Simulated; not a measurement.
# La2SiF2: a closer look at a trial structure, part 2 of 3

The task, for La2SiF2: compute bands, density of states and charges, tighten the relaxation, test it by its phonons and repeat the electronic structure at other levels of theory.

DFT PBE, scalar-relativistic, plane waves, PAW. The steps go on from the part before.

## Step 4: Tight relaxation for the response runs, on the response runs' mesh and smearing

Contents of input.yaml:

```yaml
crystal:
  lattice:
    - [-1.9427954, 1.9427954, 6.7644817]
    - [1.9427954, -1.9427954, 6.7644817]
    - [1.9427954, 1.9427954, -6.7644817]
  atoms:
    - { symbol: La, position: [0.3731315, 0.3731315, 0.0] }
    - { symbol: La, position: [0.6268685, 0.6268685, 0.0] }
    - { symbol: Si, position: [0.0, 0.0, 0.0] }
    - { symbol: F, position: [0.25, 0.75, 0.5] }
    - { symbol: F, position: [0.75, 0.25, 0.5] }
basis:
  ecutwfc: 420
kpoints:
  mp_grid: { grid: [14, 14, 14] }
hamiltonian:
  xc: pbe
scf:
  occupations: { method: fermi_dirac, width: 0.15 }
output:
  forces: true
  stress: true
  eigenvalues: true
relax:
  adjacent_minimum: "off"
  f_tol: 0.001
  max_steps: 60
  cell: { stress_tol: 0.01 }
```

The run is started by

```
$ dft run input.yaml --threads 1 --pin off --max-ram 3072MiB --backend cpu --events-out ev --progress --plain --runs-dir out
```

Log:

```text
Warning: RAYON_NUM_THREADS=1 ignored (pool sized by the plan → 1); use --threads N
basis.fft_grid_basis auto: the FFT boxes are laid along the combinations [[1, 0, 1], [0, 1, 1], [0, 0, 1]] of the cell's own vectors, 3.886, 3.886 and 7.301 Å long. The dense box has 27×27×50 points. Along the cell's own vectors, as sized, it would have 50×50×50, 3.43 times as many. Of the 16 symmetry operations that the crystal satisfies within crystal.symmetry.tolerance (time reversal apart; of a slab, those that keep its plane) the dense box along the cell's own vectors carries 16, and the one as laid loses 12 of those. basis.fft_grid_basis: typed keeps the cell's own vectors: state it where this run's energies or levels are differenced outside the engine with another run's, or held beside a run that keeps those vectors.
band count auto-derived: 26 (N_el = 40.0; filled up to band 20; 25 by the electrons, moments and atoms)
Engine: dft, aarch64-unknown-linux-gnu
Pseudopotentials: kind: paw
Pseudopotential: La, paw, valence charge 11, recommended cutoff 420 eV (normal), La.paw
Pseudopotential: Si, paw, valence charge 4, recommended cutoff 420 eV (normal), Si.paw
Pseudopotential: F, paw, valence charge 7, recommended cutoff 420 eV (normal), F.paw
Functional definition: PBE
  parameter kappa = 0.804
  parameter beta = 0.06672455060314922
  exchange = pbe_x(kappa = kappa, mu = beta*pi^2/3)
  correlation = pbe_c(beta = beta)
Crystal: 5 atoms, lattice volume = 102.129 Å³
Basis set: ecut = 420 eV, 1995 PW (Γ), FFT grids on a1+a3, a2+a3, a3, exchange–correlation on 54×54×100 points (8 copies of the dense FFT grid, shifted against one another)
Bands: 26, of which v1, the nominal top of the filled ones, is band 20 counted from 1 (19 counted from 0)
Symmetry: 16 space group operations
Space group: I4/mmm (ITA 139), of the structure as read, at distance tolerance 4.7e-5 Å
k-points: 244 of 2744
Non-local potential: La, projectors of the file, l = 0: 3, l = 1: 2, l = 2: 2, l = 3: 3
Non-local potential: Si, projectors of the file, l = 0: 2, l = 1: 2, l = 2: 2
Non-local potential: F, projectors of the file, l = 0: 2, l = 1: 2, l = 2: 1
PAW form: soft (Blöchl's): semilocal exchange-correlation on the pseudo side does not see the compensation charge
PAW one-centre angular grid: La, 590 points (default); XC on 64 Gauss nodes
PAW one-centre angular grid: Si, 110 points (default); XC on 64 Gauss nodes
PAW one-centre angular grid: F, 110 points (default); XC on 64 Gauss nodes
Initial density: superposition of atomic densities (neutral atoms: chi_scale 0, normalization atom), corrected by the library's trained network
Initial wavefunctions: pseudopotential atomic-orbital guess
Functional: x = pbe(κ = 0.804, μ = 0.2195149727645171), c = pbe(β = 0.06672455060314922)
SCF iter   1: F=—  HF=-14759.463113 eV  |F-HF|=—  |Δ(HF+E_count)|=         —  Δρ=4.16e-3  dr2=2.76e-2  ethr=1.77e-3  ⟨swp⟩=5.3  Hψ=29645  notcnv=0
preconditioner: auto → Kerker (q_TF=auto, 2.334 Å⁻¹)  [metal: Δε(μ)=0.003 eV  Ē_g=10.842 eV  σ=0.150 eV  W_gap=0.01  n_scr=24 (ndim 8)  ℏωp=20.8 eV  f_vac=0.000  D(μ)=1.54/eV (n_scr^D=2)]
SCF iter   2: F=—  HF=-14759.461139 eV  |F-HF|=—  |Δ(HF+E_count)|=   1.97e-3  Δρ=2.25e-3  dr2=1.07e-2  ethr=6.90e-5  ⟨swp⟩=1.9  Hψ=10114  notcnv=0
SCF iter   3: F=—  HF=-14759.460192 eV  |F-HF|=—  |Δ(HF+E_count)|=   9.48e-4  Δρ=1.17e-3  dr2=2.70e-3  ethr=2.66e-5  ⟨swp⟩=3.0  Hψ=12750  notcnv=0
SCF iter   4: F=—  HF=-14759.459729 eV  |F-HF|=—  |Δ(HF+E_count)|=   4.63e-4  Δρ=4.49e-4  dr2=4.20e-4  ethr=6.76e-6  ⟨swp⟩=2.0  Hψ=8901  notcnv=0
SCF iter   5: F=—  HF=-14759.459641 eV  |F-HF|=—  |Δ(HF+E_count)|=   8.73e-5  Δρ=1.43e-4  dr2=4.64e-5  ethr=1.05e-6  ⟨swp⟩=2.8  Hψ=12630  notcnv=0
SCF iter   6: F=—  HF=-14759.459610 eV  |F-HF|=—  |Δ(HF+E_count)|=   3.10e-5  Δρ=3.99e-5  dr2=4.65e-6  ethr=1.16e-7  ⟨swp⟩=2.3  Hψ=10210  notcnv=0
SCF iter   7: F=—  HF=-14759.459611 eV  |F-HF|=—  |Δ(HF+E_count)|=   1.70e-7  Δρ=1.37e-5  dr2=3.08e-7  ethr=1.16e-8  ⟨swp⟩=2.4  Hψ=11714  notcnv=0
SCF iter   8: F=-14759.459611 eV  HF=-14759.459611 eV  |F-HF|=8.82e-9  |Δ(HF+E_count)|=   1.49e-7  Δρ=4.36e-6  dr2=3.96e-8  ethr=2.50e-10  ⟨swp⟩=10.0  Hψ=31123  notcnv=0
SCF 1 converged in 8 iterations: F = -14759.459611 eV  dr2 = 3.96e-8
relax step   1: F+E_penalty+E_count = -14759.45961066 eV  Δ(F+E_penalty+E_count) = +0.000e0 eV  max|allowed force component| = 2.668e-2 eV/Å  Δτ_max = 0.0000 Å  P = +0.070 GPa  Ω = 102.129 Å³  (8 SCF iters, dr2 threshold 1.00e-7 eV, accepted)
Crystal: 5 atoms, lattice volume = 102.458 Å³
Basis set: ecut = 420 eV, 2011 PW (Γ), FFT grids on a1+a3, a2+a3, a3, exchange–correlation on 54×54×100 points (8 copies of the dense FFT grid, shifted against one another)
Initial density: handed on by an earlier stage of this run
Initial wavefunctions: those handed on with the density
iter 1 solved again at ethr=2.62e-5 eV; its pass at ethr=3.10e-3 eV (dr2=1.05e-2 eV) is discarded
SCF iter   1: F=—  HF=-14759.460629 eV  |F-HF|=—  |Δ(HF+E_count)|=         —  Δρ=1.65e-3  dr2=1.09e-2  ethr=2.62e-5  ⟨swp⟩=2.2  Hψ=40328  notcnv=0
preconditioner: auto → Kerker (q_TF=auto, 2.332 Å⁻¹)  [metal: Δε(μ)=0.001 eV  Ē_g=10.948 eV  σ=0.150 eV  W_gap=0.00  n_scr=24 (ndim 8)  ℏωp=20.8 eV  f_vac=0.000  D(μ)=1.66/eV (n_scr^D=10)]
SCF iter   2: F=—  HF=-14759.459326 eV  |F-HF|=—  |Δ(HF+E_count)|=   1.30e-3  Δρ=8.62e-4  dr2=4.28e-3  ethr=2.62e-5  ⟨swp⟩=1.4  Hψ=6477  notcnv=0
SCF iter   3: F=—  HF=-14759.458469 eV  |F-HF|=—  |Δ(HF+E_count)|=   8.58e-4  Δρ=5.48e-4  dr2=8.28e-4  ethr=1.07e-5  ⟨swp⟩=2.9  Hψ=11370  notcnv=0
SCF iter   4: F=—  HF=-14759.458297 eV  |F-HF|=—  |Δ(HF+E_count)|=   1.72e-4  Δρ=2.83e-4  dr2=1.55e-4  ethr=2.07e-6  ⟨swp⟩=2.0  Hψ=8999  notcnv=0
SCF iter   5: F=—  HF=-14759.458227 eV  |F-HF|=—  |Δ(HF+E_count)|=   7.02e-5  Δρ=1.06e-4  dr2=2.10e-5  ethr=3.88e-7  ⟨swp⟩=2.1  Hψ=11497  notcnv=0
SCF iter   6: F=—  HF=-14759.458225 eV  |F-HF|=—  |Δ(HF+E_count)|=   1.96e-6  Δρ=2.95e-5  dr2=1.16e-6  ethr=5.26e-8  ⟨swp⟩=2.3  Hψ=11188  notcnv=0
SCF iter   7: F=-14759.458225 eV  HF=-14759.458225 eV  |F-HF|=3.64e-8  |Δ(HF+E_count)|=   5.79e-7  Δρ=6.88e-6  dr2=6.68e-8  ethr=4.38e-10  ⟨swp⟩=6.4  Hψ=37132  notcnv=0
SCF 2 converged in 7 iterations: F = -14759.458225 eV  dr2 = 6.68e-8
relax step   2: F+E_penalty+E_count = -14759.45822543 eV  Δ(F+E_penalty+E_count) = +1.385e-3 eV  max|allowed force component| = 1.111e-1 eV/Å  Δτ_max = 0.0108 Å  P = -0.076 GPa  Ω = 102.458 Å³  energy of the carried Pulay correction = -4.739e-4 eV  (7 SCF iters, dr2 threshold 1.75e-7 eV, rejected (line search))
Crystal: 5 atoms, lattice volume = 102.226 Å³
iter 1 solved again at ethr=1.27e-5 eV; its pass at ethr=3.10e-3 eV (dr2=5.06e-3 eV) is discarded
SCF iter   1: F=—  HF=-14759.460958 eV  |F-HF|=—  |Δ(HF+E_count)|=         —  Δρ=1.16e-3  dr2=5.21e-3  ethr=1.27e-5  ⟨swp⟩=2.1  Hψ=38532  notcnv=0
preconditioner: auto → Kerker (q_TF=auto, 2.333 Å⁻¹)  [metal: Δε(μ)=0.006 eV  Ē_g=10.905 eV  σ=0.150 eV  W_gap=0.01  n_scr=24 (ndim 8)  ℏωp=20.8 eV  f_vac=0.000  D(μ)=1.57/eV (n_scr^D=2)]
SCF iter   2: F=—  HF=-14759.460325 eV  |F-HF|=—  |Δ(HF+E_count)|=   6.33e-4  Δρ=6.17e-4  dr2=2.22e-3  ethr=1.27e-5  ⟨swp⟩=1.1  Hψ=6384  notcnv=0
SCF iter   3: F=—  HF=-14759.459881 eV  |F-HF|=—  |Δ(HF+E_count)|=   4.44e-4  Δρ=3.26e-4  dr2=3.12e-4  ethr=5.55e-6  ⟨swp⟩=2.7  Hψ=10821  notcnv=0
SCF iter   4: F=—  HF=-14759.459817 eV  |F-HF|=—  |Δ(HF+E_count)|=   6.43e-5  Δρ=2.13e-4  dr2=7.16e-5  ethr=7.80e-7  ⟨swp⟩=2.0  Hψ=9422  notcnv=0
SCF iter   5: F=—  HF=-14759.459770 eV  |F-HF|=—  |Δ(HF+E_count)|=   4.74e-5  Δρ=7.27e-5  dr2=1.10e-5  ethr=1.79e-7  ⟨swp⟩=2.1  Hψ=11286  notcnv=0
SCF iter   6: F=—  HF=-14759.459768 eV  |F-HF|=—  |Δ(HF+E_count)|=   1.97e-6  Δρ=2.03e-5  dr2=5.19e-7  ethr=2.75e-8  ⟨swp⟩=2.3  Hψ=11576  notcnv=0
SCF iter   7: F=—  HF=-14759.459769 eV  |F-HF|=—  |Δ(HF+E_count)|=   7.99e-7  Δρ=4.97e-6  dr2=2.96e-8  ethr=1.30e-9  ⟨swp⟩=2.8  Hψ=12194  notcnv=0
SCF iter   8: F=—  HF=-14759.459769 eV  |F-HF|=—  |Δ(HF+E_count)|=   2.07e-8  Δρ=1.61e-6  dr2=3.00e-9  ethr=7.39e-11  ⟨swp⟩=2.8  Hψ=11999  notcnv=0
SCF iter   9: F=—  HF=-14759.459769 eV  |F-HF|=—  |Δ(HF+E_count)|=   1.76e-9  Δρ=3.73e-7  dr2=1.90e-10  ethr=7.50e-12  ⟨swp⟩=2.6  Hψ=12845  notcnv=0
SCF iter  10: F=—  HF=-14759.459769 eV  |F-HF|=—  |Δ(HF+E_count)|=  1.04e-10  Δρ=7.97e-8  dr2=7.77e-12  ethr=1.00e-12  ⟨swp⟩=3.1  Hψ=12902  notcnv=0
SCF iter  11: F=-14759.459769 eV  HF=-14759.459769 eV  |F-HF|=3.64e-12  |Δ(HF+E_count)|=  6.78e-10  Δρ=2.60e-8  dr2=8.37e-13  ethr=1.00e-12  ⟨swp⟩=5.7  Hψ=30908  notcnv=0
the search or the solves at the SCF's close seem to have found levels that the self-consistency loop had missed (the run counts 1). By its estimate they hold 7.39e-8 electrons. The energies and the density leave them out; if the run goes on with those levels, later outputs use occupations computed again with them
SCF 3 converged in 11 iterations: F = -14759.459769 eV  dr2 = 8.37e-13
relax step   3: F+E_penalty+E_count = -14759.45976860 eV  Δ(F+E_penalty+E_count) = -1.579e-4 eV  max|allowed force component| = 5.774e-3 eV/Å  Δτ_max = 0.0027 Å  P = +0.016 GPa  Ω = 102.226 Å³  energy of the carried Pulay correction = -1.398e-4 eV  (11 SCF iters, accepted)
Crystal: 5 atoms, lattice volume = 102.245 Å³
iter 1 solved again at ethr=1.22e-8 eV; its pass at ethr=3.10e-3 eV (dr2=4.89e-6 eV) is discarded
SCF iter   1: F=—  HF=-14759.459773 eV  |F-HF|=—  |Δ(HF+E_count)|=         —  Δρ=5.95e-5  dr2=4.98e-6  ethr=1.22e-8  ⟨swp⟩=3.6  Hψ=45517  notcnv=0
preconditioner: auto → Kerker (q_TF=auto, 2.333 Å⁻¹)  [metal: Δε(μ)=0.008 eV  Ē_g=10.915 eV  σ=0.150 eV  W_gap=0.01  n_scr=24 (ndim 8)  ℏωp=20.8 eV  f_vac=0.000  D(μ)=1.59/eV (n_scr^D=2)]
SCF iter   2: F=—  HF=-14759.459742 eV  |F-HF|=—  |Δ(HF+E_count)|=   3.03e-5  Δρ=3.51e-5  dr2=1.43e-6  ethr=1.22e-8  ⟨swp⟩=2.9  Hψ=11264  notcnv=0
SCF iter   3: F=—  HF=-14759.459742 eV  |F-HF|=—  |Δ(HF+E_count)|=   1.44e-8  Δρ=1.36e-5  dr2=1.79e-7  ethr=3.58e-9  ⟨swp⟩=2.1  Hψ=9704  notcnv=0
SCF iter   4: F=—  HF=-14759.459742 eV  |F-HF|=—  |Δ(HF+E_count)|=   2.14e-8  Δρ=4.36e-6  dr2=2.13e-8  ethr=4.47e-10  ⟨swp⟩=2.0  Hψ=11684  notcnv=0
SCF iter   5: F=-14759.459742 eV  HF=-14759.459742 eV  |F-HF|=1.07e-9  |Δ(HF+E_count)|=   2.13e-9  Δρ=1.48e-6  dr2=3.32e-9  ethr=9.39e-12  ⟨swp⟩=4.7  Hψ=22698  notcnv=0
SCF 4 converged in 5 iterations: F = -14759.459742 eV  dr2 = 3.32e-9
relax step   4: F+E_penalty+E_count = -14759.45974237 eV  Δ(F+E_penalty+E_count) = +2.623e-5 eV  max|allowed force component| = 6.575e-3 eV/Å  Δτ_max = 0.0008 Å  P = -0.012 GPa  Ω = 102.245 Å³  energy of the carried Pulay correction = -1.680e-4 eV  (5 SCF iters, dr2 threshold 3.76e-9 eV, accepted)
Crystal: 5 atoms, lattice volume = 102.240 Å³
iter 1 solved again at ethr=8.23e-9 eV; its pass at ethr=3.10e-3 eV (dr2=3.29e-6 eV) is discarded
SCF iter   1: F=—  HF=-14759.459784 eV  |F-HF|=—  |Δ(HF+E_count)|=         —  Δρ=3.91e-5  dr2=3.41e-6  ethr=8.23e-9  ⟨swp⟩=3.1  Hψ=42495  notcnv=0
preconditioner: auto → Kerker (q_TF=auto, 2.333 Å⁻¹)  [metal: Δε(μ)=0.009 eV  Ē_g=10.916 eV  σ=0.150 eV  W_gap=0.01  n_scr=24 (ndim 8)  ℏωp=20.8 eV  f_vac=0.000  D(μ)=1.60/eV (n_scr^D=2)]
SCF iter   2: F=—  HF=-14759.459754 eV  |F-HF|=—  |Δ(HF+E_count)|=   2.98e-5  Δρ=2.21e-5  dr2=1.21e-6  ethr=8.23e-9  ⟨swp⟩=2.0  Hψ=7406  notcnv=0
SCF iter   3: F=—  HF=-14759.459754 eV  |F-HF|=—  |Δ(HF+E_count)|=   2.43e-7  Δρ=5.60e-6  dr2=1.02e-7  ethr=3.04e-9  ⟨swp⟩=2.1  Hψ=9520  notcnv=0
SCF iter   4: F=—  HF=-14759.459754 eV  |F-HF|=—  |Δ(HF+E_count)|=   1.92e-8  Δρ=3.47e-6  dr2=3.06e-8  ethr=2.54e-10  ⟨swp⟩=2.3  Hψ=12241  notcnv=0
SCF iter   5: F=—  HF=-14759.459754 eV  |F-HF|=—  |Δ(HF+E_count)|=   5.72e-9  Δρ=2.60e-6  dr2=7.56e-9  ethr=7.64e-11  ⟨swp⟩=2.0  Hψ=10098  notcnv=0
SCF iter   6: F=-14759.459754 eV  HF=-14759.459754 eV  |F-HF|=1.82e-10  |Δ(HF+E_count)|=   2.02e-9  Δρ=5.78e-7  dr2=6.96e-10  ethr=6.75e-12  ⟨swp⟩=4.4  Hψ=22483  notcnv=0
SCF 5 converged in 6 iterations: F = -14759.459754 eV  dr2 = 6.96e-10
relax step   5: F+E_penalty+E_count = -14759.45975403 eV  Δ(F+E_penalty+E_count) = -1.166e-5 eV  max|allowed force component| = 5.412e-4 eV/Å  Δτ_max = 0.0005 Å  P = -0.000 GPa  Ω = 102.240 Å³  energy of the carried Pulay correction = -1.597e-4 eV  (6 SCF iters, dr2 threshold 2.70e-9 eV, accepted)
Initial wavefunctions: pseudopotential atomic-orbital guess (no wavefunctions were taken with the density)
iter 1 solved again at ethr=8.12e-8 eV; its pass at ethr=3.10e-3 eV (dr2=3.25e-5 eV) is discarded
SCF iter   1: F=—  HF=-14759.459948 eV  |F-HF|=—  |Δ(HF+E_count)|=         —  Δρ=1.96e-5  dr2=3.52e-8  ethr=8.12e-8  ⟨swp⟩=6.5  Hψ=53499  notcnv=0
preconditioner: auto → Kerker (q_TF=auto, 2.333 Å⁻¹)  [metal: Δε(μ)=0.008 eV  Ē_g=10.916 eV  σ=0.150 eV  W_gap=0.01  n_scr=24 (ndim 8)  ℏωp=20.8 eV  f_vac=0.000  D(μ)=1.60/eV (n_scr^D=2)]
SCF iter   2: F=—  HF=-14759.459920 eV  |F-HF|=—  |Δ(HF+E_count)|=   2.81e-5  Δρ=9.96e-6  dr2=9.96e-9  ethr=8.81e-11  ⟨swp⟩=3.4  Hψ=15197  notcnv=0
SCF iter   3: F=—  HF=-14759.459921 eV  |F-HF|=—  |Δ(HF+E_count)|=   5.03e-7  Δρ=2.45e-6  dr2=1.08e-9  ethr=2.49e-11  ⟨swp⟩=2.0  Hψ=10658  notcnv=0
SCF iter   4: F=—  HF=-14759.459921 eV  |F-HF|=—  |Δ(HF+E_count)|=   2.59e-8  Δρ=3.27e-7  dr2=1.73e-10  ethr=2.69e-12  ⟨swp⟩=2.5  Hψ=12149  notcnv=0
SCF iter   5: F=—  HF=-14759.459921 eV  |F-HF|=—  |Δ(HF+E_count)|=  3.64e-11  Δρ=1.61e-7  dr2=9.79e-11  ethr=1.00e-12  ⟨swp⟩=2.0  Hψ=10925  notcnv=0
SCF iter   6: F=—  HF=-14759.459921 eV  |F-HF|=—  |Δ(HF+E_count)|=  7.28e-12  Δρ=8.29e-8  dr2=1.97e-11  ethr=1.00e-12  ⟨swp⟩=1.0  Hψ=6344  notcnv=0
SCF iter   7: F=—  HF=-14759.459921 eV  |F-HF|=—  |Δ(HF+E_count)|=  1.09e-11  Δρ=4.79e-8  dr2=4.19e-12  ethr=1.00e-12  ⟨swp⟩=1.0  Hψ=6344  notcnv=0
SCF iter   8: F=-14759.459921 eV  HF=-14759.459921 eV  |F-HF|=0.00e0  |Δ(HF+E_count)|=  7.28e-12  Δρ=1.32e-8  dr2=2.47e-13  ethr=1.00e-12  ⟨swp⟩=5.6  Hψ=24613  notcnv=0
SCF 6 converged in 8 iterations: F = -14759.459921 eV  dr2 = 2.47e-13
relax step   6: F+E_penalty+E_count = -14759.45992075 eV  Δ(F+E_penalty+E_count) = -1.667e-4 eV  max|allowed force component| = 5.441e-4 eV/Å  Δτ_max = 0.0000 Å  P = +0.003 GPa  Ω = 102.240 Å³  stress off target by 8.61e-3 GPa  SCF on the basis re-selected at this cell (its energy is not comparable with the rows above)  (8 SCF iters)
basis re-selected at this cell: Δ(F+E_penalty+E_count) = -1.667e-4 eV, ΔP = +0.004 GPa vs the last step (what re-selecting the basis moved, of the pressure what is left beyond the Pulay correction that the steps carried, after the strain that the cell walked since its last selection, with what the two solves' SCF thresholds leave and, on support functions, any second-order correction that the steps lacked; it is no measure of the basis error at this ecutwfc). This SCF's stress stands 8.61e-3 GPa from its target on what of the cell is left free (relax.cell.stress_tol is 1.00e-2 GPa) and its largest allowed force component is 5.44e-4 eV/Å (relax.f_tol is 1.00e-3 eV/Å): within both
SCF converged after 8 iterations
Free energy (F): -14759.459921 eV
Harris-Foulkes:  -14759.459921 eV  (|F-HF|=0.00e0)
Internal energy: -14759.338968 eV  (E = F + TS)
E sigma→0 (E₀):  -14759.399445 eV
Entropy (-TS):   -0.120952 eV (-24.190 meV/atom)
Fermi energy:    10.840912 eV
--- Per-component energies (eV) ---
  E_band       = -112.057751
  E_kinetic    = 835.126581
  E_local      = -2197.857649  (includes V_loc(G=0)·N_el)
  E_nonlocal   = 366.658347
  E_hartree    = 847.039580
  E_xc         = -493.025863
  E_vxc        = -545.831464  (∫ρ·V_xc dr)
  E_paw        = -11748.669272  (= ΣΔE_a)
  E_vpaw       = -264.236822  (= ΣTr[D̂ρ^β])
  E_aug_tail   = 0.004109  (compensation charges beyond the density's cutoff)
  E_ewald      = -2368.614801
  E_smearing   = -0.120952  (= −TS)
  E_closure    = 0.000000  (closes the sum)
  Σ components = -14759.459921   (vs F -14759.459921, Δ=0.00e0)
--- Forces (eV/Å), atoms counted from 1 ---
  atom   1  La     0.00000000     0.00000000     0.00054409
  atom   2  La    -0.00000000    -0.00000000    -0.00054409
  atom   3  Si    -0.00000000     0.00000000    -0.00000000
  atom   4  F      0.00000000     0.00000000     0.00000000
  atom   5  F     -0.00000000     0.00000000    -0.00000000
  max |Σ_I F_I| component: 3.04e-18 eV/Å
--- Stress (GPa, compression-positive) ---
        0.000480      -0.000000      -0.000000
       -0.000000       0.000480       0.000000
       -0.000000       0.000000       0.008608
  P = ⅓ Tr σ = 0.0032 GPa (0.032 kbar)
--- Band table (eV; the first three rows and the last of 244) ---
  k-point 0: bands = ["-22.4905", "-22.3259", "-15.0464", "-14.5197", "-6.2499", "-5.8931", "-5.8931", "-5.8520", "-5.8520", "-5.8242", "3.0841", "3.0841", "3.2622", "3.2680", "3.6523", "4.4864", "4.4864", "8.9943", "10.8017", "10.8737", "10.8737", "10.9066", "11.5863", "12.3685", "12.3928", "12.3928"]
  k-point 1: bands = ["-22.4825", "-22.3222", "-15.0390", "-14.5392", "-6.2819", "-5.9265", "-5.8927", "-5.8835", "-5.8482", "-5.8207", "3.0621", "3.1460", "3.2925", "3.3323", "3.6446", "4.4799", "4.4944", "9.0637", "10.2814", "10.7197", "10.8953", "11.4733", "11.6813", "12.3023", "12.3415", "12.4036"]
  k-point 2: bands = ["-22.4601", "-22.3116", "-15.0179", "-14.5932", "-6.3557", "-6.0046", "-5.9700", "-5.8933", "-5.8515", "-5.8228", "3.0271", "3.3264", "3.3741", "3.4749", "3.5879", "4.4860", "4.5155", "9.2357", "9.7325", "10.3879", "11.1284", "11.9080", "11.9264", "12.0912", "12.2813", "12.4282"]
  k-point 243: bands = ["-22.4126", "-22.4070", "-15.0318", "-14.5197", "-6.5817", "-5.9782", "-5.9782", "-5.7624", "-5.7624", "-5.4756", "2.7784", "3.0492", "3.0492", "3.2701", "4.3656", "4.5023", "4.5023", "8.4350", "10.4416", "10.5031", "10.8979", "10.8979", "12.1272", "12.3560", "12.3560", "12.3996"]
--- Relaxed structure (5 steps of the walk, 4 accepted, 1 SCFs on fresh bases) ---
  F+E_penalty+E_count = -14759.45992075 eV   max|allowed force component| = 5.441e-4 eV/Å   (the final SCF, on the basis selected at the relaxed cell)
  cell:  # Å, volume = 102.2396 Å³
    - [-1.9412597432843255, 1.9412597432843255, 6.78253131382195]
    - [1.9412597432843255, -1.9412597432843255, 6.78253131382195]
    - [1.9412597432843255, 1.9412597432843255, -6.78253131382195]
  atoms:
    - { symbol: La, position: [0.37295519184497294, 0.37295519184497294, -1.0063882385787791e-35] }
    - { symbol: La, position: [0.6270448081550272, 0.6270448081550272, -1.7127011106766498e-35] }
    - { symbol: Si, position: [1.2822294101089857e-20, 1.2822294101089866e-20, -1.1926806416882049e-35] }
    - { symbol: F, position: [0.24999999999999997, 0.75, 0.4999999999999999] }
    - { symbol: F, position: [0.75, 0.24999999999999997, 0.4999999999999999] }
```

It took 5.1 min on 1 thread of Arm Neoverse V2, shared host; peak memory 0.76 GiB.

Relaxation path:

```csv
step,E - E(step 1) (eV/cell),largest force component (eV/Å),pressure (GPa),volume (Å³)
1,0.0000,0.0267,0.07,102.13
2,0.0014,0.1111,-0.08,102.46
3,-0.0002,0.0058,0.02,102.23
4,-0.0001,0.0066,-0.01,102.25
5,-0.0001,0.0005,0.00,102.24
6,-0.0003,0.0005,0.00,102.24
```

Step 1 is the start. Step 6 repeats the geometry before it on a plane-wave basis chosen anew for that cell, so its energy need not be comparable with the rows above. Step 2 was tried and not accepted.

Lengths and angles in the start's conventional setting:

|  | before | after | change |
| --- | --- | --- | --- |
| a (Å) | 3.886 | 3.883 | -0.1 % |
| b (Å) | 3.886 | 3.883 | -0.1 % |
| c (Å) | 13.529 | 13.565 | +0.3 % |
| volume (Å³/atom) | 20.43 | 20.45 | +0.1 % |
| shortest distance (Å) | 2.559 | 2.559 | 0.0 % |
| space group (0.01 Å) | I4/mmm | I4/mmm | same |

The run keeps the 16 symmetry operations of the start, so it could not have lowered the symmetry.

[end of part 2 of 3]
